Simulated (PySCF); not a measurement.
# IBr (iodine monobromide): BHLYP/def2-TZVP (core potential)

Aim: the vertical singlet–triplet gap of IBr (iodine monobromide) at BHLYP/def2-TZVP (core potential), from 2 runs. The job is set up through a Python script.

The calculation is run with PySCF 2.14.0.

3 further runs of the same task are left out: 3 set aside as unsound or not needed. Runs told in other sessions of the task aren't counted.

### 1 The system as given

IBr: 2 atoms, total charge 0, spin state singlet. SMILES: `BrI`. Geometry: relaxed at GFN2-xTB.

Bond lengths: Br1–I2 2.458 Å.

### 2 The energy at BHLYP/def2-TZVP (core potential)

The input, job.py:

```python
from pyscf import gto, dft

mol = gto.Mole()
mol.atom = [
    ('Br', (0.000000, 0.000000, 0.000000)),
    ('I', (0.000000, 0.000000, 2.457970)),
]
mol.verbose = 4
mol.max_memory = 1860
mol.basis = 'def2-tzvp'
mol.spin = 0
mol.ecp = {'I': 'def2-svp'}
mol.build()

mf = dft.RKS(mol, xc='bhandhlyp')
mf.conv_tol = 1e-10
mf.grids.level = 5
mf.kernel()
if not mf.converged:
    mf = mf.newton().run(mf.mo_coeff, mf.mo_occ)

e_tot = mf.e_tot
print('E = %.10f Eh' % e_tot)
```

On the command line:

```bash
$ OMP_NUM_THREADS=1 python job.py
```

The program printed:

```text
PySCF version 2.14.0

[INPUT] num. atoms = 2
[INPUT] num. electrons = 60
[INPUT] charge = 0
[INPUT] spin (= nelec alpha-beta = 2S) = 0
[INPUT] symmetry False subgroup None
[INPUT] Mole.unit = angstrom
[INPUT] Symbol           X                Y                Z      unit          X                Y                Z       unit  Magmom
[INPUT]  1 Br     0.000000000000   0.000000000000   0.000000000000 AA    0.000000000000   0.000000000000   0.000000000000 Bohr   0.0
[INPUT]  2 I      0.000000000000   0.000000000000   2.457970000000 AA    0.000000000000   0.000000000000   4.644890122397 Bohr   0.0

nuclear repulsion = 188.37905245182
number of shells = 32
number of NR pGTOs = 198
number of NR cGTOs = 98
basis = def2-tzvp
ecp = {'I': 'def2-svp'}

[... 34 lines left out ...]
WARN: HOMO 0.0315678196992194 == LUMO 0.0315678196993038
[... 26 lines left out ...]
converged SCF energy = -2871.81145049339
E = -2871.8114504934 Eh
```

Wall time 12 s (1 thread of Arm Neoverse V1, shared host); peak memory 0.47 GiB.

### 3 The triplet, same level

The input, job.py:

```python
from pyscf import gto, dft

molecule = gto.M(
    atom='''
Br     0.000000     0.000000     0.000000
I      0.000000     0.000000     4.644890
''',
    basis='def2-tzvp',
    spin=2,
    max_memory=1860,
    verbose=4,
    charge=0,
    ecp={'I': 'def2-svp'},
    unit='bohr',
)

mf = dft.UKS(molecule)
mf.xc = 'bhandhlyp'
mf.grids.level = 5
mf.conv_tol = 1e-10
mf.kernel()
if not mf.converged:
    mf = mf.newton().run(mf.mo_coeff, mf.mo_occ)

energy = mf.e_tot
print(f'total energy: {energy:.8f} hartree')
```

On the command line:

```bash
$ OMP_NUM_THREADS=1 python job.py
```

The program printed:

```text
PySCF version 2.14.0

[INPUT] num. atoms = 2
[INPUT] num. electrons = 60
[INPUT] charge = 0
[INPUT] spin (= nelec alpha-beta = 2S) = 2
[INPUT] symmetry False subgroup None
[INPUT] Mole.unit = bohr
[INPUT] Symbol           X                Y                Z      unit          X                Y                Z       unit  Magmom
[INPUT]  1 Br     0.000000000000   0.000000000000   0.000000000000 AA    0.000000000000   0.000000000000   0.000000000000 Bohr   0.0
[INPUT]  2 I      0.000000000000   0.000000000000   2.457969935230 AA    0.000000000000   0.000000000000   4.644890000000 Bohr   0.0

nuclear repulsion = 188.379057415784
number of shells = 32
number of NR pGTOs = 198
number of NR cGTOs = 98
basis = def2-tzvp
ecp = {'I': 'def2-svp'}

[... 33 lines left out ...]
WARN: beta  nocc = 29  HOMO -0.67110674066392 >= LUMO -0.671106740663694
[... 1 line left out ...]
WARN: HOMO -0.63979403850641 >= LUMO -0.671106740663694
[... 13 lines left out ...]
WARN: HOMO -0.204649863160961 >= LUMO -0.227110118396688
[... 54 lines left out ...]
converged SCF energy = -2871.73454832771  <S^2> = 2.0098118  2S+1 = 3.0065341
total energy: -2871.73454833 hartree
```

Wall time 25 s (1 thread of Arm Neoverse V1, shared host); peak memory 0.48 GiB.

### 4 What came out

At BHLYP/def2-TZVP (core potential):

| quantity | value |
| --- | --- |
| singlet: total energy | -2871.81145 Eh |
| singlet: dipole moment | 0.77 D |
| singlet: HOMO energy | -8.65 eV |
| singlet: LUMO energy | -2.59 eV |
| singlet: HOMO–LUMO gap | 6.06 eV |
| triplet: total energy | -2871.73455 Eh |
| triplet: dipole moment | 1.16 D |
| triplet: HOMO energy (highest over α and β) | -6.59 eV |
| triplet: LUMO energy (lowest over α and β) | -4.71 eV |
| triplet: ⟨S²⟩ | 2.010 |
| vertical energy of the triplet above the singlet | 2.093 eV |

What this shows: At this shape the triplet lies 2.09 eV (202 kJ/mol) above the singlet.
